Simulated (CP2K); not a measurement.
# CH6Sn (SMILES [CH3][SnH3]) at PBE/TZV2P-MOLOPT-PBE-GTH (core potential)

What is the energy change on altering one bond length of CH6Sn at PBE/TZV2P-MOLOPT-PBE-GTH (core potential)? 

The results are computed with CP2K 2026.2.

1 further run of the same task is left out (set aside as unsound or not needed).

### Step 1. The system as given

CH6Sn has 8 atoms, charge 0, and is taken as a singlet. SMILES: `[CH3][SnH3]`. The coordinates come from a PBE0-D4/def2-TZVP relaxation.

Bond lengths: C1–Sn2 2.140 Å, C1–H3 1.090 Å, C1–H4 1.090 Å, C1–H5 1.090 Å, Sn2–H6 1.709 Å, Sn2–H7 1.709 Å, Sn2–H8 1.709 Å. Some angles: C1–Sn2–H6 110.1°, C1–Sn2–H7 110.1°, C1–Sn2–H8 110.1°, Sn2–C1–H3 110.0°, Sn2–C1–H4 110.0°, Sn2–C1–H5 110.0°, H6–Sn2–H7 108.8°, H6–Sn2–H8 108.8°, H7–Sn2–H8 108.8°, H3–C1–H4 109.0°.

### Step 2. A single-point energy at PBE/TZV2P-MOLOPT-PBE-GTH (core potential)

Contents of gas.inp:

```
&GLOBAL
 PROJECT gas
 RUN_TYPE ENERGY
 PRINT_LEVEL MEDIUM
&END GLOBAL

&FORCE_EVAL
 METHOD QUICKSTEP
 &DFT
  BASIS_SET_FILE_NAME BASIS_MOLOPT_UZH
  POTENTIAL_FILE_NAME POTENTIAL_UZH
  &QS
   METHOD GPW
   EPS_DEFAULT 1.0E-10
  &END QS
  &MGRID
   CUTOFF 400
   REL_CUTOFF 50
   NGRIDS 4
  &END MGRID
  &POISSON
   PERIODIC NONE
   POISSON_SOLVER MULTIPOLE
  &END POISSON
  &SCF
   SCF_GUESS ATOMIC
   EPS_SCF 1.0E-06
   MAX_SCF 150
   ADDED_MOS 3
   &DIAGONALIZATION
    ALGORITHM STANDARD
   &END DIAGONALIZATION
   &MIXING
    METHOD BROYDEN_MIXING
    ALPHA 0.3
    NBUFFER 8
   &END MIXING
  &END SCF
  &XC
   &XC_FUNCTIONAL PBE
   &END XC_FUNCTIONAL
  &END XC
  &PRINT
   &MOMENTS
    PERIODIC F
    REFERENCE COM
    MAX_MOMENT 1
   &END MOMENTS
   &MO ON
    ENERGIES T
    OCCUPATION_NUMBERS T
    NDIGITS 6
    &EACH
     QS_SCF 0
    &END EACH
    ADD_LAST NUMERIC
   &END MO
   &HIRSHFELD OFF
   &END HIRSHFELD
  &END PRINT
 &END DFT
 &SUBSYS
  &CELL
   ABC 10.8 10 9.9
   PERIODIC NONE
  &END CELL
  &COORD
   C      6.605850     5.601000     4.558600
   Sn     4.591950     4.904500     4.751300
   H      6.811850     5.861300     3.520400
   H      7.300650     4.822400     4.873200
   H      6.755950     6.482800     5.181500
   H      3.499350     6.120400     4.251700
   H      4.354650     3.517200     3.781400
   H      4.262650     4.502100     6.379600
  &END COORD
  &KIND C
   BASIS_SET TZV2P-MOLOPT-PBE-GTH-q4
   POTENTIAL GTH-PBE-q4
  &END KIND
  &KIND Sn
   BASIS_SET TZV2P-MOLOPT-PBE-GTH-q14
   POTENTIAL GTH-PBE-q14
  &END KIND
  &KIND H
   BASIS_SET TZV2P-MOLOPT-PBE-GTH-q1
   POTENTIAL GTH-PBE-q1
  &END KIND
 &END SUBSYS
&END FORCE_EVAL
```

Command:

```console
$ OMP_NUM_THREADS=1 cp2k.psmp gas.inp > gas.out
```

The program printed:

```text
CP2K| version string:                                       CP2K version 2026.2
[...]
 GLOBAL| Method name                                                        CP2K
[...]
 GLOBAL| Run type                                                         ENERGY
[...]
 DFT| Spin restricted Kohn-Sham (RKS) calculation                            RKS
 DFT| Multiplicity                                                             1
[...]
 DFT| Charge                                                                   0
[...]
 FUNCTIONAL| PBE:
 QS| Method:                                                                 GPW
[...]
 QS| Density cutoff [a.u.]:                                                200.0
[...]
 QS| Relative density cutoff [a.u.]:                                        25.0
[...]
                             - Atoms:                                          8
[...]
                             - Spherical basis functions:                    154
[...]
 Number of electrons:                                                         24
[...]
     1 NoMix/Diag. 0.30E+00    1.1     1.20753185       -76.2610969158 -7.63E+01
[...]
    22 Broy./Diag. 0.30E+00    1.3     0.00000091       -76.7342662846 -1.41E-07
  *** SCF run converged in    22 steps ***
[...]
  Overlap energy of the core charge distribution:               0.00000103248572
  Self energy of the core charge distribution:               -129.12548937762369
  Core Hamiltonian energy:                                     38.87691989999004
  Hartree energy:                                              25.57260231672677
  Exchange-correlation energy:                                -12.05830015615595
  Total energy:                                               -76.73426628457710
[...]
                     Mulliken Population Analysis
 #  Atom  Element  Kind  Atomic population                           Net charge
       1     C        1          4.082272                             -0.082272
       2     Sn       2         13.586553                              0.413447
       3     H        3          1.001890                             -0.001890
       4     H        3          1.001636                             -0.001636
       5     H        3          1.001682                             -0.001682
       6     H        3          1.108923                             -0.108923
       7     H        3          1.108719                             -0.108719
       8     H        3          1.108325                             -0.108325
 # Total charge                             24.000000                 -0.000000
[...]
  Dipole moment [Debye]
    X=  0.8088392E+00 Y=  0.2785311E+00 Z= -0.7251997E-01  Total=      0.8585217
 ENERGY| Total FORCE_EVAL ( QS ) energy [hartree]            -76.734266284577103
[...]
```

Wall time 30 s (1 thread of Arm Neoverse V2, shared host); peak memory 1.5 GiB.

### Step 3. The distorted shape

Contents of molecule.inp:

```
&GLOBAL
    PROJECT molecule
    RUN_TYPE ENERGY
    PRINT_LEVEL MEDIUM
&END GLOBAL
&FORCE_EVAL
    METHOD Quickstep
    &DFT
        BASIS_SET_FILE_NAME BASIS_MOLOPT_UZH
        POTENTIAL_FILE_NAME POTENTIAL_UZH
        # Quickstep
        &QS
            METHOD GPW
            EPS_DEFAULT 1.0E-10
        &END QS
        &MGRID
            CUTOFF 400
            REL_CUTOFF 50
            NGRIDS 4
        &END MGRID
        # cluster boundary conditions
        &POISSON
            PERIODIC NONE
            POISSON_SOLVER MULTIPOLE
        &END POISSON
        # self-consistent field
        &SCF
            SCF_GUESS ATOMIC
            EPS_SCF 1.0E-06
            MAX_SCF 50
            &OT
                MINIMIZER DIIS
                PRECONDITIONER FULL_ALL
            &END OT
            &OUTER_SCF
                EPS_SCF 1.0E-06
                MAX_SCF 10
            &END OUTER_SCF
        &END SCF
        # functional
        &XC
            &XC_FUNCTIONAL PBE
            &END XC_FUNCTIONAL
        &END XC
        # extra output
        &PRINT
            &MOMENTS
                PERIODIC F
                REFERENCE COM
                MAX_MOMENT 1
            &END MOMENTS
            &MO_CUBES
                NLUMO 3
                NHOMO -1
                WRITE_CUBE F
            &END MO_CUBES
            &HIRSHFELD OFF
            &END HIRSHFELD
        &END PRINT
    &END DFT
    # structure
    &SUBSYS
        # box in angstrom
        &CELL
            ABC 10.8 10 10
            PERIODIC NONE
        &END CELL
        &COORD
            C      1.063595     0.328349     0.045154
            Sn    -0.950305    -0.368151     0.237854
            H      1.300500     0.627700    -1.148800
            H      1.758395    -0.450251     0.359754
            H      1.213695     1.210149     0.668054
            H     -2.042905     0.847749    -0.261746
            H     -1.187605    -1.755451    -0.732046
            H     -1.279605    -0.770551     1.866154
        &END COORD
        &TOPOLOGY
            &CENTER_COORDINATES
            &END CENTER_COORDINATES
        &END TOPOLOGY
        &KIND C
            BASIS_SET TZV2P-MOLOPT-PBE-GTH-q4
            POTENTIAL GTH-PBE-q4
        &END KIND
        &KIND Sn
            BASIS_SET TZV2P-MOLOPT-PBE-GTH-q14
            POTENTIAL GTH-PBE-q14
        &END KIND
        &KIND H
            BASIS_SET TZV2P-MOLOPT-PBE-GTH-q1
            POTENTIAL GTH-PBE-q1
        &END KIND
    &END SUBSYS
&END FORCE_EVAL
```

Command:

```console
$ OMP_NUM_THREADS=1 cp2k.psmp -i molecule.inp -o molecule.out
```

The program printed (excerpt; [...] marks lines left out):

```text
CP2K| version string:                                       CP2K version 2026.2
[...]
 GLOBAL| Method name                                                        CP2K
[...]
 GLOBAL| Run type                                                         ENERGY
[...]
 DFT| Spin restricted Kohn-Sham (RKS) calculation                            RKS
 DFT| Multiplicity                                                             1
[...]
 DFT| Charge                                                                   0
[...]
 FUNCTIONAL| PBE:
 QS| Method:                                                                 GPW
[...]
 QS| Density cutoff [a.u.]:                                                200.0
[...]
 QS| Relative density cutoff [a.u.]:                                        25.0
[...]
                             - Atoms:                                          8
[...]
                             - Spherical basis functions:                    154
[...]
 Number of electrons:                                                         24
[...]
     1 OT DIIS     0.15E+00    1.3     0.17367813       -74.1042732475 -7.41E+01
[...]
    15 OT DIIS     0.15E+00    1.3     0.00000042       -76.7232526396 -2.12E-10
  *** SCF run converged in    15 steps ***
[...]
  Overlap energy of the core charge distribution:               0.00000071367010
  Self energy of the core charge distribution:               -129.12548937762369
  Core Hamiltonian energy:                                     38.73813938873055
  Hartree energy:                                              25.67337867423105
  Exchange-correlation energy:                                -12.00928203857979
  Total energy:                                               -76.72325263957180
[...]
                     Mulliken Population Analysis
 #  Atom  Element  Kind  Atomic population                           Net charge
       1     C        1          4.074462                             -0.074462
       2     Sn       2         13.580170                              0.419830
       3     H        3          1.027608                             -0.027608
       4     H        3          0.996160                              0.003840
[...]
  Dipole moment [Debye]
    X=  0.7621614E+00 Y=  0.2477822E+00 Z=  0.9651877E-02  Total=      0.8014856
[...]
 HOMO - LUMO gap [eV] :    6.920985
 ENERGY| Total FORCE_EVAL ( QS ) energy [hartree]            -76.723252639571797
[...]
```

Run time: 91 s. Hardware: 1 thread of Arm Neoverse V2, shared host; peak memory 0.85 GiB.

### Step 4. Results

Level: PBE/TZV2P-MOLOPT-PBE-GTH (core potential).

| quantity | value |
| --- | --- |
| first shape: total energy | -76.73427 Eh |
| first shape: dipole moment | 0.86 D |
| first shape: HOMO energy | -7.22 eV |
| first shape: LUMO energy | -0.21 eV |
| first shape: HOMO–LUMO gap | 7.01 eV |
| distorted shape: total energy | -76.72325 Eh |
| distorted shape: dipole moment | 0.80 D |
| distorted shape: HOMO energy | -7.22 eV |
| distorted shape: LUMO energy | -0.30 eV |
| distorted shape: HOMO–LUMO gap | 6.92 eV |
| energy change with the C1–H3 bond stretched from 1.090 to 1.253 Å | 0.300 eV |

What this shows: With the C1–H3 bond stretched from 1.090 to 1.253 Å the energy rises by 0.30 eV (28.9 kJ/mol). The first shape isn't relaxed at this level, so the change isn't measured from a minimum.
